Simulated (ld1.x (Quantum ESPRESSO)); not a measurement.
# A PAW potential for germanium, from input to tests

Task: generate the file, and judge it by its errors in other configurations, its logarithmic derivatives, its ghosts and its cutoff.

Method: ld1.x (Quantum ESPRESSO) 7.5, PBE, scalar-relativistic.

## Step 1: Settings

Typed settings, in words:

```
element                 : germanium (Ge, Z = 32)
type                    : PAW
frozen core             : [Ne]
valence charge          : 22
reference configuration : 3s2 3p6 3d10 4s1.75 4p2.25
partial waves           : 3s (bound): rcut 0.85, rcutus 0.90 bohr; 4s (bound): rcut 0.85, rcutus 0.90 bohr; 3p (bound): rcut 1.20, rcutus 1.45 bohr; 4p (bound): rcut 1.20, rcutus 1.45 bohr; 3d (bound): rcut 0.90, rcutus 0.95 bohr; 3d channel at -1.45 Ry: rcut 0.90, rcutus 0.95 bohr
local potential         : all-electron potential smoothed inside 1.15 bohr (lloc = -2)
core correction         : a·sin(br)/r model core inside 0.90 bohr
augmentation charge     : BESSEL, radius 0.85 bohr
```

## Step 2: Generating the potential

Input file Ge.in:

```
 &input
   title='Ge', zed=32., rel=1, dft='PBE', iswitch=3,
   config='[Ar] 3d10 4s1.75 4p2.25',
   nld=3, rlderiv=1.60, eminld=-14.0, emaxld=5.0, deld=0.04
 /
 &inputp
   pseudotype=3, lpaw=.true., tm=.true., lloc=-2, rcloc=1.15,
   nlcc=.true., rcore=0.90,
   which_augfun='BESSEL', rmatch_augfun=0.85,
   file_pseudopw='Ge.UPF', file_wfcaegen='ae.wfc', file_wfcncgen='nc.wfc', file_beta='beta', file_chi='chi', file_wfcusgen='us.wfc'
 /
6
3S  1  0   2.00   0.00  0.85  0.90  0.0
4S  2  0   1.75   0.00  0.85  0.90  0.0
3P  2  1   6.00   0.00  1.20  1.45  0.0
4P  3  1   2.25   0.00  1.20  1.45  0.0
3D  3  2  10.00   0.00  0.90  0.95  0.0
3D  3  2   0.00  -1.45  0.90  0.95  0.0
 &test
   configts(1)='3s2 3p6 3d10 4s1.75 4p2.25'
 /
```

The run is started by

```console
ld1.x < Ge.in > Ge.out
```

The output, Ge.out (without the banner and most projector matrices):

```text
     Program LD1 v.7.5
     --------------------------- All-electron run ----------------------------

     Ge
     scalar relativistic calculation

     atomic number is 32.00
     dft =PBE   lsd =0 sic =0 latt =0  beta=0.20 tr2=1.0E-14
     Exchange-correlation= PBE
                           (   1   4   3   4   0   0   0)
     mesh =1207 r(mesh) = 100.41023 a.u. xmin = -7.00 dx = 0.01250
     1 Ry =  13.60569312 eV, c = 137.03599908

     n l     nl                  e(Ry)          e(Ha)          e(eV)
     1 0     1S 1( 2.00)      -805.6658      -402.8329    -10961.6412
     2 0     2S 1( 2.00)      -100.8579       -50.4290     -1372.2421
     2 1     2P 1( 6.00)       -88.1366       -44.0683     -1199.1596
     3 0     3S 1( 2.00)       -12.4178        -6.2089      -168.9525
     3 1     3P 1( 6.00)        -8.5318        -4.2659      -116.0809
     3 2     3D 1(10.00)        -2.1872        -1.0936       -29.7590
     4 0     4S 1( 1.75)        -0.8806        -0.4403       -11.9810
     4 1     4P 1( 2.25)        -0.2995        -0.1497        -4.0745

     final scf error:  9.2E-15 reached in  31 iterations

     Etot =   -4197.525371 Ry,   -2098.762686 Ha,  -57110.242079 eV

     Ekin =    4273.544749 Ry,    2136.772374 Ha,   58144.538396 eV
     Encl =  -10115.420035 Ry,   -5057.710017 Ha, -137627.300806 eV
     Eh   =    1803.316853 Ry,     901.658426 Ha,   24535.375701 eV
     Exc  =    -158.966938 Ry,     -79.483469 Ha,   -2162.855370 eV

     normalization and overlap integrals

     s(1S/1S) =  1.000000  <r> =   0.0470  <r2> =    0.0030  r(max) =   0.0309
     s(2S/2S) =  1.000000  <r> =   0.2100  <r2> =    0.0520  r(max) =   0.1754
     s(2P/2P) =  1.000000  <r> =   0.1837  <r2> =    0.0414  r(max) =   0.1418
     s(3S/3S) =  1.000000  <r> =   0.6242  <r2> =    0.4495  r(max) =   0.5402
     s(3P/3P) =  1.000000  <r> =   0.6470  <r2> =    0.4928  r(max) =   0.5402
     s(3D/3D) =  1.000000  <r> =   0.7359  <r2> =    0.6953  r(max) =   0.5012
     s(4S/4S) =  1.000000  <r> =   2.1078  <r2> =    5.1396  r(max) =   1.7277
     s(4P/4P) =  1.000000  <r> =   2.8679  <r2> =    9.8267  r(max) =   2.1908

     ------------------------ End of All-electron run ------------------------

     --------------------- Generating PAW atomic setup --------------------

      Generating local potential from pseudized AE potential:
      Matching radius rcloc =   1.1500
      Enforcing V''(0)=0 (lloc=-2)

      Local pseudo, rcloc= 1.144 Estimated cut-off energy=    24.11 Ry

      Computing core charge for nlcc:

       r > 0.90 : true rho core
       r < 0.90 : rho core = a sin(br)/r    a=   0.00  b=   3.28

      Integrated core pseudo-charge :   0.00
      Wfc-us  3S rcutus= 0.891  Estimated cut-off energy=    65.81 Ry
      Wfc-us  4S rcutus= 0.891  Estimated cut-off energy=   126.45 Ry
      Wfc-us  3P rcutus= 1.432  Estimated cut-off energy=    43.14 Ry
      Wfc-us  4P rcutus= 1.432  Estimated cut-off energy=    33.49 Ry
      Wfc-us  3D rcutus= 0.960  Estimated cut-off energy=   125.89 Ry
      Wfc-us  3D rcutus= 0.960  Estimated cut-off energy=   130.70 Ry

     Required augmentation: BESSEL   radius:    0.850000
     Suggested rho cutoff for augmentation: 134.89 Ry

     Estimated PAW energy = -691.716881 Ryd

     The PAW screened D coefficients
    -4.64204    -1.03598     0.00000     0.00000     0.00000     0.00000
    -1.03598    -0.42290     0.00000     0.00000     0.00000     0.00000
     0.00000     0.00000    -8.12928    -0.72384     0.00000     0.00000
     0.00000     0.00000    -0.72384     0.16857     0.00000     0.00000
     0.00000     0.00000     0.00000     0.00000    -7.14047    -4.06212
     0.00000     0.00000     0.00000     0.00000    -4.06212    -2.30841

     The PAW descreened D coefficients (US)
    -7.31456    -1.99573     0.00000     0.00000     0.00000     0.00000
    -1.99573    -0.75862     0.00000     0.00000     0.00000     0.00000
     0.00000     0.00000     4.93956     1.84892     0.00000     0.00000
     0.00000     0.00000     1.84892     0.27945     0.00000     0.00000
     0.00000     0.00000     0.00000     0.00000    -2.44030    -1.27512
     0.00000     0.00000     0.00000     0.00000    -1.27512    -0.65627

     ------------------- End of pseudopotential generation -------------------

     [... the all-electron block is printed once more ...]


     Computing logarithmic derivative in   1.59286
     Computing logarithmic derivative in   1.59286
     Computing the partial wave expansion
     R is outside the sphere for l=    0 j= 0.00
     R is outside the sphere for l=    0 j= 0.00
     R is outside the sphere for l=    1 j= 0.00
     R is outside the sphere for l=    1 j= 0.00
     R is outside the sphere for l=    2 j= 0.00
     R is outside the sphere for l=    2 j= 0.00

     ---------------------- Testing the pseudopotential ----------------------

     Ge
     scalar relativistic calculation

     atomic number is 32.00   valence charge is 22.00
     dft = SLA  PW   PBX  PBC   lsd =0 sic =0 latt =0  beta=0.20 tr2=1.0E-14
     mesh =1207 r(mesh) = 100.41023 xmin = -7.00 dx = 0.01250

     n l     nl             e AE (Ry)        e PS (Ry)    De AE-PS (Ry)
     1 0     3S   1( 2.00)      -12.41778      -12.41760       -0.00018
     2 1     3P   1( 6.00)       -8.53179       -8.53163       -0.00016
     3 2     3D   1(10.00)       -2.18725       -2.18712       -0.00013
     2 0     4S   1( 1.75)       -0.88059       -0.88056       -0.00003
     3 1     4P   1( 2.25)       -0.29947       -0.29946       -0.00001

     eps = 1.9E-15  iter =  6

     Etot =   -4197.525371 Ry,   -2098.762686 Ha,  -57110.242079 eV
     Etotps =  -691.716943 Ry,    -345.858472 Ha,   -9411.288461 eV

     Ekin =     647.117745 Ry,     323.558873 Ha,    8804.485458 eV
     Encl =   -1683.349629 Ry,    -841.674815 Ha,  -22903.138474 eV
     Ehrt =     503.482351 Ry,     251.741175 Ha,    6850.226355 eV
     Ecxc =    -158.967410 Ry,     -79.483705 Ha,   -2162.861801 eV
     (Ecc =      -0.000150 Ry,      -0.000075 Ha,      -0.002042 eV)

     ---------------------- End of pseudopotential test ----------------------
```

It took 2.1 s on 1 thread of Neoverse-V1, shared host. This counts the later configuration tests of the new file too.

Partial waves on a coarse radial grid (AE all-electron, PS pseudo):

| r (bohr) | 3s AE | 3s PS | 4p AE | 4p PS |
| --- | --- | --- | --- | --- |
| 0.072 | -0.1811 | 0.4232 | 0.1260 | -0.0001 |
| 0.145 | -0.7626 | 0.8188 | 0.1285 | -0.0003 |
| 0.217 | -0.3744 | 1.1470 | 0.0144 | 0.0000 |
| 0.290 | 0.3191 | 1.3955 | -0.1143 | 0.0012 |
| 0.362 | 0.8958 | 1.5467 | -0.2040 | 0.0043 |
| 0.435 | 1.2541 | 1.6049 | -0.2458 | 0.0102 |
| 0.507 | 1.4022 | 1.5787 | -0.2446 | 0.0197 |
| 0.580 | 1.4028 | 1.4853 | -0.2117 | 0.0338 |
| 0.652 | 1.3136 | 1.3490 | -0.1588 | 0.0527 |
| 0.725 | 1.1763 | 1.1885 | -0.0933 | 0.0773 |
| 0.798 | 1.0220 | 1.0243 | -0.0222 | 0.1073 |
| 0.870 | 0.8707 | 0.8707 | 0.0491 | 0.1420 |
| 0.942 | 0.7301 | 0.7301 | 0.1187 | 0.1810 |
| 1.015 | 0.6033 | 0.6033 | 0.1856 | 0.2239 |
| 1.088 | 0.4935 | 0.4935 | 0.2480 | 0.2690 |
| 1.160 | 0.4018 | 0.4018 | 0.3042 | 0.3143 |
| 1.232 | 0.3252 | 0.3252 | 0.3552 | 0.3590 |
| 1.305 | 0.2611 | 0.2611 | 0.4014 | 0.4023 |
| 1.378 | 0.2086 | 0.2086 | 0.4423 | 0.4424 |
| 1.450 | 0.1667 | 0.1667 | 0.4777 | 0.4777 |
| 1.522 | 0.1328 | 0.1328 | 0.5084 | 0.5084 |
| 1.595 | 0.1053 | 0.1053 | 0.5351 | 0.5351 |
| 1.668 | 0.0832 | 0.0832 | 0.5577 | 0.5577 |
| 1.740 | 0.0659 | 0.0659 | 0.5762 | 0.5762 |
| 1.812 | 0.0520 | 0.0520 | 0.5913 | 0.5913 |
| 1.885 | 0.0409 | 0.0409 | 0.6034 | 0.6034 |

[end of part 1 of 2]
